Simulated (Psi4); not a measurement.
# AgCl (SMILES [Cl][Ag]): B2PLYP/def2-TZVP (core potential, density fitting for correlation, ints tolerance 1e-08, sweep point 4)

Aim: the vertical singlet–triplet gap of AgCl at B2PLYP/def2-TZVP (core potential, density fitting for correlation, ints tolerance 1e-08, sweep point 4), from 2 runs. 

The results are computed with Psi4 1.11.

### Step 1. Starting point

AgCl: 2 atoms, total charge 0, spin state singlet. As SMILES, `[Cl][Ag]`. The coordinates come from a PBE0-D4/def2-TZVP relaxation.

Bond lengths: Cl1–Ag2 2.286 Å.

### Step 2. The energy at B2PLYP/def2-TZVP (core potential, density fitting for correlation, ints tolerance 1e-08, sweep point 4)

calc.in reads:

```
memory 1600 MB

molecule system {
  0 1
  Cl     1.86629352    -0.71337161     0.92785553
  Ag    -1.81054660     0.59979907    -0.92029662
  units au
  symmetry c1
}

set globals {
  basis                def2-TZVP
  puream               true
  scf_type             direct
  dft_radial_points    99
  dft_spherical_points 590
  num_frozen_docc      5
  ints_tolerance       1e-08
  maxiter              60
}

e_tot = energy('b2plyp')
print_variables()
```

On the command line:

```bash
$ psi4 -n 1 calc.in calc.out
```

calc.out:

```text
Psi4 1.11 release

   => Loading Basis Set <=

    Name: DEF2-TZVP
    Role: ORBITAL
    Keyword: BASIS

    !!!  WARNING: ECP capability is in beta. Please check occupations closely.  !!!

         ---------------------------------------------------------
                                   SCF
                              RKS Reference
                        1 Threads,   1525 MiB Core
         ---------------------------------------------------------

  ==> Geometry <==

    Molecular point group: c1
    Full point group: C_inf_v

    Geometry (in Bohr), charge = 0, multiplicity = 1:

[... 154 lines left out ...]
                           Total Energy        Delta E     RMS |[F,P]|
[... 6 lines left out ...]
   @DF-RKS iter   5:  -606.75068763631430   -1.68965e-04   6.34895e-05 DIIS
[... 17 lines left out ...]
   @RKS iter  10:  -606.75073544698648   -6.06751e+02   1.44206e-06 DIIS
[... 39 lines left out ...]
    One-Electron Energy =               -1046.8410987009353903
[... 19 lines left out ...]
 Dipole X            :         -0.0000001            0.0000000           -0.0000001
[... 44 lines left out ...]
	 Opposite-Spin Energy      =      -0.5234228292419590 [Eh]
[... 10 lines left out ...]
	 SCS Total Energy          =    -607.4615149022288279 [Eh]
[... 31 lines left out ...]
  "SCF TOTAL ENERGY"                       =>    -606.750735449200
[... 5 lines left out ...]
  Array Variable Map:
  ----------------------------------------------------------------------------
  "CURRENT DIPOLE"                         =>      -0.000000063148 ... -2.440708713643 1 by 3
  "SCF DIPOLE"                             =>      -0.000000063148 ... -2.440708713643 1 by 3
  "SCF TOTAL ENERGIES"                     =>    -606.750735446986 ... -606.750735449200 1 by 2

    Psi4 run time: 0:00:04.33
```

Run time: 5.4 s. Hardware: 1 thread of AMD EPYC 7R43 (Zen 3), shared host; peak memory 0.41 GiB.

### Step 3. The triplet

agcl.dat reads:

```
memory 1.6 GB

molecule {
  0 3
  Cl     1.86629352    -0.71337161     0.92785553
  Ag    -1.81054660     0.59979907    -0.92029662
  units au
  symmetry c1
}

set {
  basis                def2-TZVP
  reference            uks
  puream               true
  scf_type             direct
  dft_radial_points    99
  dft_spherical_points 590
  num_frozen_docc      5
  ints_tolerance       1e-08
  maxiter              150
}

e = energy("b2plyp")
```

On the command line:

```bash
$ psi4 -n 1 agcl.dat agcl.out
```

agcl.out:

```text
Psi4 1.11 release

   => Loading Basis Set <=

    Name: DEF2-TZVP
    Role: ORBITAL
    Keyword: BASIS

    !!!  WARNING: ECP capability is in beta. Please check occupations closely.  !!!

         ---------------------------------------------------------
                                   SCF
                              UKS Reference
                        1 Threads,   1525 MiB Core
         ---------------------------------------------------------

  ==> Geometry <==

    Molecular point group: c1
    Full point group: C_inf_v

    Geometry (in Bohr), charge = 0, multiplicity = 3:

[... 156 lines left out ...]
   @DF-UKS iter SAD:  -606.32119000508533   -6.06321e+02   0.00000e+00
[... 5 lines left out ...]
   @DF-UKS iter   6:  -606.63707679822471   -1.88585e-05   2.54331e-05 DIIS
[... 6 lines left out ...]
  DF guess converged.
[... 24 lines left out ...]
   @S^2 Observed:                2.008492774E+00
[... 54 lines left out ...]
    One-Electron Energy =               -1044.5119013859800816
[... 28 lines left out ...]
 Dipole X            :         -0.0002410            0.0000000           -0.0002410
[... 35 lines left out ...]
	 Opposite-Spin Energy      =      -0.5204974493101370 [Eh]
[... 10 lines left out ...]
	 SCS Total Energy          =    -607.3451878945675162 [Eh]
[... 2 lines left out ...]
    B2PLYP Energy Summary
    ---------------------
    DFT Reference Energy                  =  -606.6371052916833833
    Scaled MP2 Correlation                =    -0.2081576989204383
    @Final double-hybrid DFT total energy =  -606.8452629906038283

	total time  =          0 seconds =       0.00 minutes

    Psi4 run time: 0:00:09.44
```

Wall time 11 s (1 thread of AMD EPYC 7R43 (Zen 3), shared host); peak memory 0.41 GiB.

### Step 4. Outcome

Level: B2PLYP/def2-TZVP (core potential, density fitting for correlation, ints tolerance 1e-08, sweep point 4), 5 core orbitals frozen.

| quantity | value |
| --- | --- |
| singlet: total energy | -606.95902 Eh |
| singlet: HOMO energy (SCF part's orbitals) | -8.55 eV |
| singlet: LUMO energy (SCF part's orbitals) | -2.23 eV |
| singlet: HOMO–LUMO gap (SCF part's orbitals) | 6.32 eV |
| triplet: total energy | -606.84526 Eh |
| triplet: HOMO energy (SCF part's orbitals) (highest over α and β) | -6.04 eV |
| triplet: LUMO energy (SCF part's orbitals) (lowest over α and β) | -5.06 eV |
| triplet: ⟨S²⟩ | 2.008 |
| vertical energy of the triplet above the singlet | 3.096 eV |

**Reading.** At this shape the triplet lies 3.10 eV (299 kJ/mol) above the singlet.
